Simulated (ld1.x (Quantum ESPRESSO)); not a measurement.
# Pseudopotential generation for cerium: TM, PBE, part 2 of 2

Do these settings give a usable potential? It is generated, then checked for transferability, scattering, ghosts and hardness.

ld1.x (Quantum ESPRESSO) 7.5; PBE, non-relativistic. Step numbers count through all parts.

## Step 3: Transferability test

Input file Ce.test.in:

```
 &input
   title='Ce', zed=58., rel=0, dft='PBE', iswitch=2,
   config='[Xe] 4f1 5d1 6s1 6p0'
 /
 &test
   file_pseudo='Ce.UPF', nconf=8,
   configts(1)='4d10 4f1 5s2 5p6 5d1 6s1 6p0',
   configts(2)='4d10 4f1 5s2 5p6 5d1 6s2 6p0',
   configts(3)='4d10 4f1 5s2 5p6 5d1 6s0 6p0',
   configts(4)='4d10 4f1 5s2 5p6 5d0 6s0 6p0',
   configts(5)='4d10 4f0 5s2 5p6 5d2 6s1 6p0',
   configts(6)='4d10 4f1 5s2 5p6 5d1 6s1.5 6p0',
   configts(7)='4d10 4f1 5s2 5p6 5d1 6s1 6p1',
   configts(8)='4d10 4f0 5s2 5p6 5d1 6s2 6p0'
 /
```

Command:

```
$ ld1.x < Ce.test.in > Ce.test.out
```

Ce.test.out, the pseudopotential blocks, each with the warnings that came before it:

```text
     Warning: n=3, l=1 expected 1 nodes, found 2
     Warning: n=3, l=2 expected 0 nodes, found 1
     ---------------------- Testing the pseudopotential ----------------------

     Ce

     atomic number is 58.00   valence charge is 22.00
     dft =PBE   lsd =0 sic =0 latt =0  beta=0.20 tr2=1.0E-14
     mesh =1255 r(mesh) = 100.94310 xmin = -7.00 dx = 0.01250

     n l     nl             e AE (Ry)        e PS (Ry)    De AE-PS (Ry)
     3 2     4D   1(10.00)       -8.81059       -8.81059        0.00000
     4 3     4F   1( 1.00)       -1.07792       -1.07792       -0.00000
     1 0     5S   1( 2.00)       -3.15407       -3.15407        0.00000
     2 1     5P   1( 6.00)       -2.11522       -2.11522        0.00000
     4 2     5D   1( 1.00)       -0.67069       -0.55937       -0.11132  !
     2 0     6S   1( 1.00)       -0.59322       -0.63382        0.04060  !
     3 1     6P   1( 0.00)       -0.40149       -0.40149        0.00000

     eps = 9.1E-15  iter = 18

     Etot =  -17138.015038 Ry,   -8569.007519 Ha, -233174.573341 eV
     Etotps =  -450.507136 Ry,    -225.253568 Ha,   -6129.461842 eV

     Ekin =     239.124321 Ry,     119.562160 Ha,    3253.452129 eV
     Encl =    -641.709847 Ry,    -320.854924 Ha,   -8730.907257 eV
     Ehrt =     311.965508 Ry,     155.982754 Ha,    4244.506966 eV
     Ecxc =     -78.889312 Ry,     -39.444656 Ha,   -1073.343770 eV
     (Ecc =     -34.995976 Ry,     -17.497988 Ha,    -476.144517 eV)
     Epseu=    -280.997806 Ry,    -140.498903 Ha,   -3823.169911 eV

     ---------------------- End of pseudopotential test ----------------------

     ---------------------- Testing the pseudopotential ----------------------

     Ce

     [...]
     n l     nl             e AE (Ry)        e PS (Ry)    De AE-PS (Ry)
     3 2     4D   1(10.00)       -8.38709       -8.33883       -0.04825  !
     4 3     4F   1( 1.00)       -0.65544       -0.61575       -0.03970  !
     1 0     5S   1( 2.00)       -2.73269       -2.70619       -0.02649  !
     2 1     5P   1( 6.00)       -1.69489       -1.67246       -0.02243  !
     4 2     5D   1( 1.00)       -0.27239       -0.16006       -0.11234  !
     2 0     6S   1( 2.00)       -0.25880       -0.26888        0.01008  !
     3 1     6P   1( 0.00)       -0.10592       -0.10592        0.00000

     eps = 5.9E-15  iter = 35

     Etot =  -17138.437912 Ry,   -8569.218956 Ha, -233180.326845 eV
     Etotps =  -450.953506 Ry,    -225.476753 Ha,   -6135.535013 eV
     dEtot_ae =      -0.422875 Ry
     dEtot_ps =      -0.446370 Ry,   Delta E=       0.023495 Ry

     [...]
     ---------------------- End of pseudopotential test ----------------------

     ---------------------- Testing the pseudopotential ----------------------

     Ce

     [...]
     n l     nl             e AE (Ry)        e PS (Ry)    De AE-PS (Ry)
     3 2     4D   1(10.00)       -9.30718       -9.40563        0.09845  !
     4 3     4F   1( 1.00)       -1.57210       -1.65357        0.08147  !
     1 0     5S   1( 2.00)       -3.64483       -3.69920        0.05437  !
     2 1     5P   1( 6.00)       -2.60241       -2.64833        0.04591  !
     4 2     5D   1( 1.00)       -1.12591       -1.02750       -0.09841  !
     2 0     6S   1( 0.00)       -0.96382       -1.05338        0.08956  !
     3 1     6P   1( 0.00)       -0.73107       -0.73107        0.00000

     eps = 3.6E-15  iter = 15

     Etot =  -17137.239246 Ry,   -8568.619623 Ha, -233164.018153 eV
     Etotps =  -449.667865 Ry,    -224.833932 Ha,   -6118.042973 eV
     dEtot_ae =       0.775792 Ry
     dEtot_ps =       0.839271 Ry,   Delta E=      -0.063479 Ry

     [...]
     ---------------------- End of pseudopotential test ----------------------

     ---------------------- Testing the pseudopotential ----------------------

     Ce

     [...]
     n l     nl             e AE (Ry)        e PS (Ry)    De AE-PS (Ry)
     3 2     4D   1(10.00)      -10.10250      -10.20170        0.09920  !
     4 3     4F   1( 1.00)       -2.35686       -2.43185        0.07499  !
     1 0     5S   1( 2.00)       -4.40518       -4.44154        0.03635  !
     2 1     5P   1( 6.00)       -3.34308       -3.36703        0.02395  !
     4 2     5D   1( 0.00)       -1.78629       -1.63762       -0.14867  !
     2 0     6S   1( 0.00)       -1.46316       -1.58846        0.12530  !
     3 1     6P   1( 0.00)       -1.17451       -1.17451        0.00000

     eps = 9.0E-15  iter = 32

     Etot =  -17135.788795 Ry,   -8567.894397 Ha, -233144.283765 eV
     Etotps =  -448.341317 Ry,    -224.170659 Ha,   -6099.994378 eV
     dEtot_ae =       2.226243 Ry
     dEtot_ps =       2.165819 Ry,   Delta E=       0.060424 Ry

     [...]
     ---------------------- End of pseudopotential test ----------------------

     Warning: n=4, l=3 expected 0 nodes, found 1
     ---------------------- Testing the pseudopotential ----------------------

     Ce

     [...]
     n l     nl             e AE (Ry)        e PS (Ry)    De AE-PS (Ry)
     3 2     4D   1(10.00)       -9.41220       -9.84832        0.43612  !
     4 3     4F   1( 0.00)       -1.57347       -1.91801        0.34454  !
     1 0     5S   1( 2.00)       -3.38988       -3.61943        0.22956  !
     2 1     5P   1( 6.00)       -2.30968       -2.42467        0.11498  !
     4 2     5D   1( 2.00)       -0.76671       -0.65419       -0.11253  !
     2 0     6S   1( 1.00)       -0.62144       -0.72587        0.10443  !
     3 1     6P   1( 0.00)       -0.41758       -0.41758        0.00000

     eps = 6.1E-15  iter = 21

     Etot =  -17137.412906 Ry,   -8568.706453 Ha, -233166.380917 eV
     Etotps =  -449.613040 Ry,    -224.806520 Ha,   -6117.297044 eV
     dEtot_ae =       0.602132 Ry
     dEtot_ps =       0.894096 Ry,   Delta E=      -0.291964 Ry

     [...]
     ---------------------- End of pseudopotential test ----------------------

     ---------------------- Testing the pseudopotential ----------------------

     Ce

     [...]
     n l     nl             e AE (Ry)        e PS (Ry)    De AE-PS (Ry)
     3 2     4D   1(10.00)       -8.58896       -8.55918       -0.02977  !
     4 3     4F   1( 1.00)       -0.85695       -0.83233       -0.02462  !
     1 0     5S   1( 2.00)       -2.93387       -2.91726       -0.01661  !
     2 1     5P   1( 6.00)       -1.89578       -1.88165       -0.01412  !
     4 2     5D   1( 1.00)       -0.46369       -0.35022       -0.11347  !
     2 0     6S   1( 1.50)       -0.42133       -0.44389        0.02256  !
     3 1     6P   1( 0.00)       -0.24864       -0.24864        0.00000

     eps = 8.6E-15  iter = 17

     Etot =  -17138.268319 Ry,   -8569.134160 Ha, -233178.019409 eV
     Etotps =  -450.775988 Ry,    -225.387994 Ha,   -6133.119763 eV
     dEtot_ae =      -0.253281 Ry
     dEtot_ps =      -0.268852 Ry,   Delta E=       0.015571 Ry

     [...]
     ---------------------- End of pseudopotential test ----------------------

     BEWARE! Errors in PS-KS equations
     Warning: n=1, l=0 expected 0 nodes, found 1
     Warning: n=2, l=0 expected 1 nodes, found 0
     Warning: n=2, l=1 expected 0 nodes, found 1
     ---------------------- Testing the pseudopotential ----------------------

     Ce

     [...]
     n l     nl             e AE (Ry)        e PS (Ry)    De AE-PS (Ry)
     3 2     4D   1(10.00)       -8.45957       -5.82178       -2.63779  !
     4 3     4F   1( 1.00)       -0.72747       -0.13608       -0.59140  !
     1 0     5S   1( 2.00)       -2.80463       -1.13959       -1.66504  !
     2 1     5P   1( 6.00)       -1.76587       -1.85731        0.09144  !
     4 2     5D   1( 1.00)       -0.33117       -0.12133       -0.20983  !
     2 0     6S   1( 1.00)       -0.29703       -0.00013       -0.29690  !
     3 1     6P   1( 1.00)       -0.13884       -0.13884        0.00000

     eps = 8.7E-17  iter = 38

     Etot =  -17138.282349 Ry,   -8569.141175 Ha, -233178.210300 eV
     Etotps =  -107.033194 Ry,     -53.516597 Ha,   -1456.260794 eV
     dEtot_ae =      -0.267312 Ry
     dEtot_ps =     343.473942 Ry,   Delta E=    -343.741253 Ry

     [...]
     ---------------------- End of pseudopotential test ----------------------

     ---------------------- Testing the pseudopotential ----------------------

     Ce

     [...]
     n l     nl             e AE (Ry)        e PS (Ry)    De AE-PS (Ry)
     3 2     4D   1(10.00)       -9.62939       -9.87172        0.24234  !
     4 3     4F   1( 0.00)       -1.78620       -1.95929        0.17309  !
     1 0     5S   1( 2.00)       -3.58469       -3.68772        0.10303  !
     2 1     5P   1( 6.00)       -2.49207       -2.49888        0.00681  !
     4 2     5D   1( 1.00)       -0.90514       -0.71040       -0.19474  !
     2 0     6S   1( 2.00)       -0.69791       -0.76330        0.06539  !
     3 1     6P   1( 0.00)       -0.47541       -0.47541        0.00000

     eps = 1.1E-15  iter = 19

     Etot =  -17137.237026 Ry,   -8568.618513 Ha, -233163.987952 eV
     Etotps =  -449.675392 Ry,    -224.837696 Ha,   -6118.145384 eV
     dEtot_ae =       0.778012 Ry
     dEtot_ps =       0.831744 Ry,   Delta E=      -0.053733 Ry

     [...]
     ---------------------- End of pseudopotential test ----------------------
```

1 test gave no usable energy difference (4d10 4f1 5s2 5p6 5d1 6s1 6p1).

Excitation and ionisation energies from 4d10 4f1 5s2 5p6 5d1 6s1 6p0, with the error of the potential. A star marks tests that logged a warning.

| valence configuration | charge | ΔE all-electron (eV) | error AE − PS (meV) |
| --- | --- | --- | --- |
| 4d10 4f1 5s2 5p6 5d1 6s2 6p0 | 0 | -5.754 | +320 |
| 4d10 4f1 5s2 5p6 5d1 6s0 6p0 | +2 | 10.555 | -864 |
| 4d10 4f1 5s2 5p6 5d0 6s0 6p0 | +3 | 30.290 | +822 |
| 4d10 4f0 5s2 5p6 5d2 6s1 6p0 * | +1 | 8.192 | -3972 |
| 4d10 4f1 5s2 5p6 5d1 6s1.5 6p0 | +0.5 | -3.446 | +212 |
| 4d10 4f0 5s2 5p6 5d1 6s2 6p0 | +1 | 10.585 | -731 |

## Step 4: Does it scatter like the atom?

Taken from the files of the generation run. The phase is arctan(r·u′/u) with u = r·R, unwrapped, with energies in Ry. A pole is an energy at which the radial function vanishes at the test radius. The pseudo phase is shifted by a multiple of π to meet the all-electron one at the reference energy. Levels narrower than the energy grid can be missing from the poles. n/a: a narrow level or a reset projector energy made the automatic matching unsafe. The last column is the largest difference on the grid between −1 and +1 Ry.

| channel | radius (bohr) | reference (Ry) | poles AE | poles PS | window around the reference with phases within 0.05 rad (Ry) | largest difference near zero (rad) |
| --- | --- | --- | --- | --- | --- | --- |
| s | 2.45 | -3.15 | -2.60 | -2.61, 3.34 | below -0.9 | 1.543 |
| p | 2.45 | -2.12 | -1.25 | -3.80, -0.64 | -2.3 to -1.5 | 0.210 |
| d | 2.45 | -8.81 | 1.19 | 2.33 | n/a | n/a |
| f | 2.45 | -1.08 | -0.96, 4.53 | -0.96 | below 1.3 | 0.009 |

Phases (rad) along the scan:

| E (Ry) | s AE | s PS | d AE | d PS |
| --- | --- | --- | --- | --- |
| -11.00 | 1.432 | 1.431 | 1.441 | 1.440 |
| -10.52 | 1.428 | 1.427 | 1.437 | 1.437 |
| -10.04 | 1.423 | 1.423 | 1.433 | 1.433 |
| -9.56 | 1.418 | 1.417 | 1.429 | 1.429 |
| -9.08 | 1.412 | 1.411 | 1.423 | 1.423 |
| -8.60 | 1.406 | 1.405 | -1.716 | -1.717 |
| -8.12 | 1.398 | 1.397 | -1.724 | -1.725 |
| -7.64 | 1.389 | 1.388 | -1.730 | -1.731 |
| -7.16 | 1.379 | 1.378 | -1.737 | -1.738 |
| -6.68 | 1.367 | 1.365 | -1.744 | -1.745 |
| -6.20 | 1.351 | 1.348 | -1.753 | -1.754 |
| -5.72 | 1.329 | 1.326 | -1.762 | -1.763 |
| -5.24 | 1.299 | 1.295 | -1.774 | -1.775 |
| -4.76 | 1.250 | 1.244 | -1.788 | -1.789 |
| -4.28 | 1.149 | 1.140 | -1.804 | -1.806 |
| -3.80 | 0.806 | 0.787 | -1.826 | -1.827 |
| -3.32 | -0.934 | -0.937 | -1.855 | -1.855 |
| -2.84 | -1.488 | -1.490 | -1.895 | -1.893 |
| -2.36 | -1.623 | -1.630 | -1.957 | -1.950 |
| -1.88 | -1.692 | -1.707 | -2.066 | -2.042 |
| -1.40 | -1.745 | -1.771 | -2.307 | -2.219 |
| -0.92 | -1.796 | -1.844 | -3.015 | -2.636 |
| -0.44 | -1.855 | -1.950 | -4.045 | -3.526 |
| 0.04 | -1.934 | -2.157 | -4.441 | -4.173 |
| 0.52 | -2.060 | -2.733 | -4.599 | -4.433 |
| 1.00 | -2.295 | -3.838 | -4.686 | -4.558 |
| 1.48 | -2.808 | -4.332 | -4.746 | -4.632 |
| 1.96 | -3.612 | -4.516 | -4.795 | -4.682 |
| 2.44 | -4.116 | -4.611 | -4.841 | -4.720 |
| 2.92 | -4.346 | -4.671 | -4.891 | -4.752 |
| 3.40 | -4.466 | -4.718 | -4.953 | -4.780 |
| 3.88 | -4.540 | -4.758 | -5.043 | -4.808 |
| 4.36 | -4.590 | -4.797 | -5.199 | -4.836 |
| 4.84 | -4.627 | -4.841 | -5.543 | -4.868 |

## Step 5: Cutoff and ghost test in a Bessel basis

This step uses the generator's waves and projectors in a separate script. Basis: spherical Bessel functions vanishing at 20 bohr, q² up to the cutoff; potential fixed at the reference.

All-electron valence levels (Ry): 5p -2.1152, 6p -0.4015, 4d -8.8106, 5d -0.6707, 4f -1.0779, 5s -3.1541, 6s -0.5932. The lowest levels of each channel (Ry) by cutoff; the last column sums, over occupied levels, occupation times the distance from the level at 400 Ry. A positive value at high cutoff is not a bound level.

| cutoff (Ry) | p #1 | p #2 | p #3 | d #1 | d #2 | f #1 | s #1 | s #2 | Σ f·Δε (mRy) |
| --- | --- | --- | --- | --- | --- | --- | --- | --- | --- |
| 8 | -2.0799 | -0.5396 | -0.1886 | -0.9654 | -0.1976 | -0.0962 | -3.0673 | -0.6203 | 80194.5 |
| 15 | -2.9641 | -2.0945 | -0.3485 | -1.2498 | -0.2221 | -0.0975 | -3.1449 | -0.6307 | 77071.4 |
| 25 | -3.3337 | -2.1138 | -0.3530 | -1.7491 | -0.2704 | -0.0977 | -3.1493 | -0.6332 | 71903.2 |
| 40 | -4.0514 | -2.1146 | -0.3582 | -4.3966 | -0.4524 | -0.0980 | -3.1538 | -0.6338 | 45230.9 |
| 55 | -4.1196 | -2.1152 | -0.3584 | -6.7815 | -0.5209 | -0.1006 | -3.1540 | -0.6338 | 21307.2 |
| 80 | -4.1603 | -2.1152 | -0.3587 | -8.3376 | -0.5521 | -0.5375 | -3.1541 | -0.6338 | 5277.3 |
| 110 | -4.1651 | -2.1152 | -0.3587 | -8.7642 | -0.5587 | -1.0212 | -3.1541 | -0.6338 | 521.0 |
| 160 | -4.1657 | -2.1152 | -0.3587 | -8.8099 | -0.5594 | -1.0774 | -3.1541 | -0.6338 | 7.0 |
| 230 | -4.1658 | -2.1152 | -0.3587 | -8.8104 | -0.5594 | -1.0778 | -3.1541 | -0.6338 | 2.2 |
| 260 | -4.1658 | -2.1152 | -0.3587 | -8.8105 | -0.5594 | -1.0779 | -3.1541 | -0.6338 | 0.7 |
| 350 | -4.1658 | -2.1152 | -0.3587 | -8.8106 | -0.5594 | -1.0779 | -3.1541 | -0.6338 | 0.0 |
| 400 | -4.1658 | -2.1152 | -0.3587 | -8.8106 | -0.5594 | -1.0779 | -3.1541 | -0.6338 | 0.0 |

The sum stays within 10 mRy from 160 Ry and within 1 mRy from 260 Ry. The sum leaves out empty levels, which can need more. Ghost test: ghost state, bound below the all-electron valence or empty levels of the same l: p at -56.7 eV.

## Step 6: Results

This closing draws on all 2 parts.

| quantity | value |
| --- | --- |
| cutoffs for 10 and 1 mRy, occupied levels | 160 Ry and 260 Ry |
| bound ghosts | p at -56.68 eV |
| largest miss of a reference level | 1515 meV (5d) |
| largest test error (AE − PS) | -3972 meV, for 4d10 4f0 5s2 5p6 5d2 6s1 6p0 (one of 3 tests with a warning) (1 test unsolved) |
| largest phase difference near zero energy, channels read | 1.543 rad |

What this shows: It has a bound ghost (p), a state that the atom doesn't have, and that rules the file out. Already in the reference configuration the 5d level is off by 1515 meV; it has no partial wave or projector of its own. By total energies transferability is poor: the largest error is 3972 meV on 8.2 eV, for 4d10 4f0 5s2 5p6 5d2 6s1 6p0. Of the tests 1 gave no usable energy difference, which is a warning in itself. The potential is very hard: the looser tolerance needs 160 Ry. Near zero energy the largest phase difference among the channels read is 1.54 rad, in the s channel. The pseudo curves have a pole with no partner nearby in the atom's: p at -3.80 Ry. A non-relativistic atom is unphysical at this Z; the numbers test the scheme, not the element.

The run behind this needed 2.4 s of wall time on one thread (processor not recorded).
